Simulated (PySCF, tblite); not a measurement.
# C₂H₁₀AlNSi: geometry, infrared bands and NMR shifts

What infrared bands and NMR shifts should C₂H₁₀AlNSi (`C[SiH2][N](C)[AlH2]`) show?

Programs: tblite 0.8.0 and PySCF 2.14.0, with density-fitted response routines of our own. Each step states its level of theory. These are calculated values for one molecule in the gas phase, unless marked as measured. Atoms are numbered from 0 throughout.

## (1) The starting structure

15 atoms, charge 0, multiplicity 1; geometry from: force field or distance geometry start.

Bonds of the start (Å): C0–Si1 1.84, Si1–N2 1.79, N2–C3 1.42, N2–Al4 1.89, C0–H5 1.12, C0–H6 1.09, C0–H7 1.12, Si1–H8 1.49, Si1–H9 1.46, C3–H10 1.12, C3–H11 1.12, C3–H12 1.13, Al4–H13 1.59, Al4–H14 1.62.

## (2) Optimising the geometry with GFN2-xTB

The job: settings as JSON, then the geometry in Å.

```
{"job": {"kind": "relax", "xc": "GFN2-xTB", "basis": "xTB"}, "charge": 0, "multiplicity": 1}
C     -2.201100    -0.475500    -0.109800
Si    -0.835700     0.725700    -0.371800
N      0.704300    -0.025400    -0.879000
C      0.988000    -1.269200    -0.247300
Al     2.088800     1.236800    -0.606600
H     -2.573700    -0.349300     0.940900
H     -1.914000    -1.525600    -0.209900
H     -3.062400    -0.192800    -0.766100
H     -0.561100     1.465900     0.893100
H     -1.286200     1.730800    -1.334400
H      1.550200    -1.885200    -0.988700
H      0.078200    -1.796900     0.129000
H      1.676600    -1.168500     0.643100
H      3.639100     0.916300    -0.760400
H      1.704700     2.620700     0.140200
```

Started as:

```sh
OMP_NUM_THREADS=1 python probes_run.py task.json out
```

The driver reads the jobs from task.json and runs them one after another.

Standard output:

```text
step      E/eV     max force
  0    -410.94107    2.305
  1    -411.13814    0.786
  2    -411.19095    0.632
  3    -411.25619    0.592
  4    -411.28552    0.365
  5    -411.30099    0.291
  6    -411.31138    0.324
  7    -411.33264    0.467
  8    -411.35796    0.468
  9    -411.38511    0.531
 10    -411.41137    0.418
 11    -411.43855    0.465
 12    -411.46399    0.483
 13    -411.48918    0.379
 14    -411.50416    0.241
 15    -411.51227    0.259
 16    -411.51961    0.262
 17    -411.52583    0.266
 18    -411.53259    0.232
 19    -411.53852    0.193
 20    -411.54402    0.221
 21    -411.54936    0.195
 22    -411.55369    0.214
 23    -411.55666    0.143
 24    -411.55857    0.104
 25    -411.55972    0.066
 26    -411.56062    0.077
 27    -411.56158    0.071
 28    -411.56268    0.094
 29    -411.56385    0.075
 30    -411.56495    0.094
 31    -411.56589    0.068
 32    -411.56661    0.062
 33    -411.56714    0.057
 34    -411.56764    0.060
 35    -411.56821    0.055
 36    -411.56878    0.058
 37    -411.56928    0.053
 38    -411.56975    0.052
 39    -411.57038    0.065
 40    -411.57138    0.104
 41    -411.57289    0.123
 42    -411.57494    0.121
 43    -411.57761    0.141
 44    -411.58124    0.172
 45    -411.58659    0.215
 46    -411.59400    0.313
 47    -411.59299    0.583
 48    -411.60420    0.315
 49    -411.61182    0.168
 50    -411.61551    0.160
 51    -411.62022    0.229
 52    -411.62317    0.170
 53    -411.62643    0.145
 54    -411.62827    0.093
 55    -411.63007    0.094
 56    -411.63187    0.098
 57    -411.63412    0.100
 58    -411.63491    0.080
 59    -411.63575    0.058
 60    -411.63619    0.061
 61    -411.63664    0.061
 62    -411.63704    0.043
 63    -411.63738    0.043
 64    -411.63758    0.040
 65    -411.63782    0.036
 66    -411.63804    0.041
 67    -411.63824    0.041
 68    -411.63845    0.035
 69    -411.63874    0.052
 70    -411.63916    0.065
 71    -411.63974    0.074
 72    -411.64039    0.096
 73    -411.64086    0.057
 74    -411.64129    0.050
 75    -411.64161    0.043
 76    -411.64209    0.044
 77    -411.64232    0.044
 78    -411.64287    0.059
 79    -411.64342    0.067
 80    -411.64439    0.064
 81    -411.64554    0.074
 82    -411.64685    0.076
 83    -411.64814    0.075
 84    -411.64957    0.090
 85    -411.65152    0.116
 86    -411.65227    0.302
 87    -411.64695    0.396
 88    -411.65630    0.159
 89    -411.65824    0.171
 90    -411.66171    0.145
 91    -411.66632    0.354
 92    -411.67476    0.140
 93    -411.67976    0.135
 94    -411.68662    0.171
 95    -411.69016    0.164
 96    -411.69753    0.170
 97    -411.70631    0.180
 98    -411.71286    0.182
 99    -411.71794    0.179
100    -411.72162    0.204
101    -411.72590    0.210
102    -411.73348    0.207
103    -411.75054    0.254
104    -411.76328    0.259
105    -411.77091    0.326
106    -411.77454    0.208
107    -411.77883    0.140
108    -411.78152    0.129
109    -411.78483    0.145
110    -411.78922    0.124
111    -411.79176    0.109
112    -411.79363    0.074
113    -411.79468    0.065
114    -411.79536    0.068
115    -411.79608    0.068
116    -411.79688    0.081
117    -411.79749    0.049
118    -411.79802    0.052
119    -411.79834    0.043
120    -411.79855    0.047
121    -411.79886    0.046
122    -411.79915    0.037
123    -411.79935    0.025
124    -411.79947    0.027
125    -411.79954    0.019
126    -411.79960    0.022
127    -411.79970    0.022
128    -411.79984    0.033
129    -411.80004    0.040
130    -411.80025    0.031
131    -411.80041    0.023
132    -411.80051    0.016
133    -411.80056    0.016
134    -411.80059    0.015
135    -411.80062    0.013
136    -411.80066    0.017
137    -411.80072    0.020
138    -411.80080    0.025
139    -411.80089    0.022
140    -411.80097    0.017
141    -411.80103    0.016
142    -411.80107    0.013
143    -411.80111    0.013
144    -411.80115    0.011
145    -411.80119    0.012
146    -411.80123    0.014
147    -411.80129    0.023
148    -411.80138    0.031
149    -411.80147    0.036
150    -411.80158    0.035
151    -411.80170    0.038
152    -411.80183    0.035
153    -411.80196    0.031
154    -411.80206    0.022
155    -411.80213    0.023
156    -411.80220    0.025
157    -411.80229    0.027
158    -411.80240    0.023
159    -411.80248    0.015
160    -411.80251    0.011
161    -411.80253    0.009
```

Hardware: 1 thread of Arm Neoverse V1, shared host.

Step by step: (not every step is listed)

```tsv
step	energy from step 0 (eV)	largest force (eV/Å)
0	0.0000	2.3049
1	-0.1971	0.7862
2	-0.2499	0.6320
3	-0.3151	0.5924
4	-0.3444	0.3647
5	-0.3599	0.2911
6	-0.3703	0.3239
7	-0.3916	0.4673
8	-0.4169	0.4677
22	-0.6126	0.2137
36	-0.6277	0.0579
50	-0.6744	0.1604
64	-0.6965	0.0396
78	-0.7018	0.0592
92	-0.7337	0.1403
106	-0.8335	0.2075
120	-0.8575	0.0471
134	-0.8595	0.0147
148	-0.8603	0.0315
156	-0.8611	0.0247
157	-0.8612	0.0272
158	-0.8613	0.0232
159	-0.8614	0.0147
160	-0.8614	0.0106
161	-0.8615	0.0090
```

Close pairs (by a distance rule), those that changed most:

```tsv
bond	before (Å)	after (Å)	change (Å)
N2–Al4	1.893	1.806	-0.087
Al4–H14	1.619	1.541	-0.078
C0–Si1	1.837	1.902	+0.065
Al4–H13	1.591	1.545	-0.045
N2–C3	1.424	1.465	+0.042
Si1–N2	1.787	1.748	-0.039
C3–H12	1.130	1.094	-0.036
C0–H5	1.122	1.087	-0.035
```

The end geometry stands in the next job.

## (3) Vibrational analysis with GFN2-xTB

The job: settings as JSON, then the geometry in Å.

```
{"job": {"kind": "ir", "xc": "GFN2-xTB", "basis": "xTB"}, "charge": 0, "multiplicity": 1}
C     -2.188225    -0.490632    -0.520203
Si    -0.925718     0.789875     0.099321
N      0.711676     0.241689    -0.170134
C      1.076745    -1.043557     0.431458
Al     2.025961     1.069745    -1.091873
H     -2.177959    -1.396620     0.079573
H     -1.993690    -0.774717    -1.550962
H     -3.194496    -0.085927    -0.474710
H     -1.146524     1.003620     1.539551
H     -1.000513     2.039261    -0.672210
H      2.095103    -1.311825     0.129261
H      0.407039    -1.843286     0.109378
H      1.046272    -0.990832     1.523381
H      2.871502     0.251314    -2.093722
H      2.388414     2.549882    -0.865677
```

Standard output:

```text
mode    cm-1     km/mol
  1      24.4      0.92
  2      49.1      0.02
  3      82.4      0.23
  4     108.9      0.03
  5     149.5      0.34
  6     181.6      0.75
  7     234.7      1.91
  8     272.9      4.48
  9     427.5     64.56
 10     464.2     52.36
 11     519.4      7.89
 12     588.5     81.32
 13     616.5    163.63
 14     685.9    113.36
 15     736.5     37.23
 16     754.9    306.48
 17     797.1    283.83
 18     818.6    118.19
 19     834.3     97.35
 20     872.2    483.20
 21    1091.2     11.12
 22    1096.5    104.31
 23    1140.6     60.18
 24    1370.0     14.95
 25    1411.8      0.63
 26    1483.2      0.98
 27    1486.5      0.81
 28    1492.2      1.31
 29    1500.1      1.94
 30    1777.2    357.33
 31    1803.9    239.21
 32    2165.2    364.81
 33    2178.8    304.27
 34    2906.3     33.53
 35    2927.3     45.53
 36    2959.7     40.59
 37    3032.1     30.17
 38    3033.5     25.54
 39    3048.2     25.13
```

Which atoms move in the most intense modes:

```tsv
cm⁻¹	km/mol	atoms
616	163.6	H9 22 %, H14 21 %, H13 21 %, H8 17 %
755	306.5	H8 32 %, H9 27 %, Si1 22 %, C0 11 %
797	283.8	H13 41 %, H14 35 %
872	483.2	N2 47 %, Si1 17 %, H10 13 %
1777	357.3	H13 92 %
1804	239.2	H14 93 %
2165	364.8	H8 96 %
2179	304.3	H9 96 %
```

## (4) Nuclear shieldings: PBE0/pcSseg-1

The job, as its differences from that of step 3:

```diff
@@ -1,2 +1,2 @@
-{"job": {"kind": "ir", "xc": "GFN2-xTB", "basis": "xTB"}, "charge": 0, "multiplicity": 1}
+{"job": {"kind": "nmr", "xc": "PBE0", "basis": "pcSseg-1"}, "charge": 0, "multiplicity": 1}
 C     -2.188225    -0.490632    -0.520203
```

With the program's defaults for keys left out, this is: GIAO PBE0/pcSseg-1 NMR shielding, non-relativistic, gas phase.

Standard output:

```text
coarse grid: 12688 points
cycle   1  E = -668.3961723822  dE =  7.276e-02  |g| = 5.311e-01  |ddm| = 3.331e+00
cycle   2  E = -668.3051759595  dE =  9.100e-02  |g| = 8.142e-01  |ddm| = 1.142e+00
cycle   3  E = -668.4606237097  dE = -1.554e-01  |g| = 1.156e-01  |ddm| = 7.882e-01
cycle   4  E = -668.4634286802  dE = -2.805e-03  |g| = 3.465e-02  |ddm| = 1.139e-01
cycle   5  E = -668.4637256562  dE = -2.970e-04  |g| = 6.365e-03  |ddm| = 3.500e-02
cycle   6  E = -668.4637351821  dE = -9.526e-06  |g| = 9.690e-04  |ddm| = 6.976e-03
final grid: 110944 points
cycle   7  E = -668.4893258718  dE = -1.504e-05  |g| = 7.613e-03  |ddm| = 1.716e-02
cycle   8  E = -668.4893146881  dE =  1.118e-05  |g| = 1.021e-02  |ddm| = 1.479e-02
cycle   9  E = -668.4893398768  dE = -2.519e-05  |g| = 1.389e-03  |ddm| = 9.069e-03
cycle  10  E = -668.4893402734  dE = -3.966e-07  |g| = 2.073e-04  |ddm| = 1.089e-03
cycle  11  E = -668.4893402828  dE = -9.330e-09  |g| = 3.141e-05  |ddm| = 2.096e-04
cycle  12  E = -668.4893402830  dE = -2.083e-10  |g| = 1.062e-05  |ddm| = 4.461e-05
converged SCF energy = -668.4893402830

GIAO shielding tensors (ppm)
atom      isotropic    diamagn.    paramagn.     s11        s22        s33       span
  0 C      190.944     253.975     -63.031    176.437    192.532    203.862     27.425
  1 Si     380.765     880.451    -499.687    317.098    394.624    430.573    113.475
  2 N      216.979     324.969    -107.990    149.116    238.251    263.571    114.455
  3 C      152.977     243.538     -90.561    127.195    148.156    183.582     56.386
  4 Al     343.842     796.119    -452.277    287.171    359.834    384.520     97.349
  5 H       30.872      31.489      -0.617     26.306     29.570     36.741     10.435
  6 H       31.745      31.228       0.517     27.409     29.156     38.669     11.260
  7 H       31.707      28.980       2.727     27.712     28.107     39.302     11.591
  8 H       26.643      29.841      -3.197     22.623     25.346     31.961      9.338
  9 H       26.800      30.422      -3.622     22.729     25.973     31.699      8.970
 10 H       28.537      29.775      -1.237     23.681     27.268     34.663     10.982
 11 H       28.788      30.639      -1.851     23.375     27.994     34.995     11.620
 12 H       28.900      29.438      -0.539     24.549     26.508     35.642     11.092
 13 H       26.865      29.651      -2.787     23.784     25.051     31.759      7.974
 14 H       26.940      29.507      -2.567     23.628     24.948     32.243      8.615
```

It took 18 s on 1 thread of Arm Neoverse V1, shared host; peak memory 0.71 GiB.

The references, computed at this level on geometries of the same kind, shield at (ppm): ¹H TMS 31.72, ¹³C TMS 186.9, ²⁹Si TMS 349.2, ¹⁵N NH3 267.7, ²⁷Al AlH4- 490.0. Their shielding less the atom's gives the shift. The references are single molecules in the gas phase, so shifts against H2O, NH3, PH3, H3PO4 or CFCl3 are not on the usual liquid scales and can be off by tens of ppm. Shifts against hydride references such as AlH4− lie on their own scale. Atoms listed in one row are averaged.

```tsv
atoms	environment	σ (ppm)	δ (ppm)
C3	methyl carbon bonded to N	153.0	33.9
C0	methyl carbon bonded to Si	190.9	-4.0
H8, H9	hydrogen on a silicon bonded to C, N	26.72	5.00
H13, H14	hydrogen on an aluminium bonded to N	26.90	4.81
H10, H11, H12	hydrogen on a methyl carbon bonded to N	28.74	2.98
H5, H6, H7	hydrogen on a methyl carbon bonded to Si	31.44	0.28
Si1	silicon bonded to C, N, 2 H	380.8	-31.6
N2	nitrogen bonded to C, Al, Si	217.0	50.7
Al4	aluminium bonded to N, 2 H	343.8	146.1
```

The run also stored atomic charges by several schemes (e):

```tsv
atoms	Mulliken	IAO	Hirshfeld	ESP fit
C0	-0.64	-0.73	-0.22	-0.44
Si1	0.78	0.89	0.37	0.65
N2	-1.00	-0.80	-0.32	-0.63
C3	-0.07	-0.29	-0.07	-0.32
Al4	0.87	0.81	0.52	1.02
```

Mayer bond orders: C0–Si1 0.94, Si1–N2 0.93, N2–C3 0.93, N2–Al4 0.91.

## (5) What came out

| quantity | value |
| --- | --- |
| strongest single infrared mode (GFN2-xTB) | 872 cm⁻¹, 483 km/mol |
| zero-point energy (GFN2-xTB) | 67.4 kcal/mol |
| ¹³C shifts against TMS (PBE0/pcSseg-1) | 33.9, -4.0 ppm |
| ¹H shifts against TMS (PBE0/pcSseg-1, means over atoms taken as alike) | 5.00, 4.81, 2.98, 0.28 ppm |
| ²⁹Si shifts against TMS (PBE0/pcSseg-1) | -31.6 ppm |
| ¹⁵N shifts against NH3 (PBE0/pcSseg-1) | 50.7 ppm |
| ²⁷Al shifts against AlH4- (PBE0/pcSseg-1) | 146.1 ppm |

In words: Over 161 steps the energy fell by 0.861 eV; of the close pairs, N2–Al4 changed most, 1.893 to 1.806 Å. All 39 modes are real, so the xTB geometry is a minimum. The strongest single mode, at 872 cm⁻¹, is spread over several atoms, N2, Si1, H10 among them. GFN2-xTB is a fitted tight-binding method: band positions and strengths are rough. Its intensities can rank the bands wrongly. C3 (methyl carbon bonded to N) lies farthest downfield among carbon, at 33.9 ppm; deshielded by the electronegative neighbour.
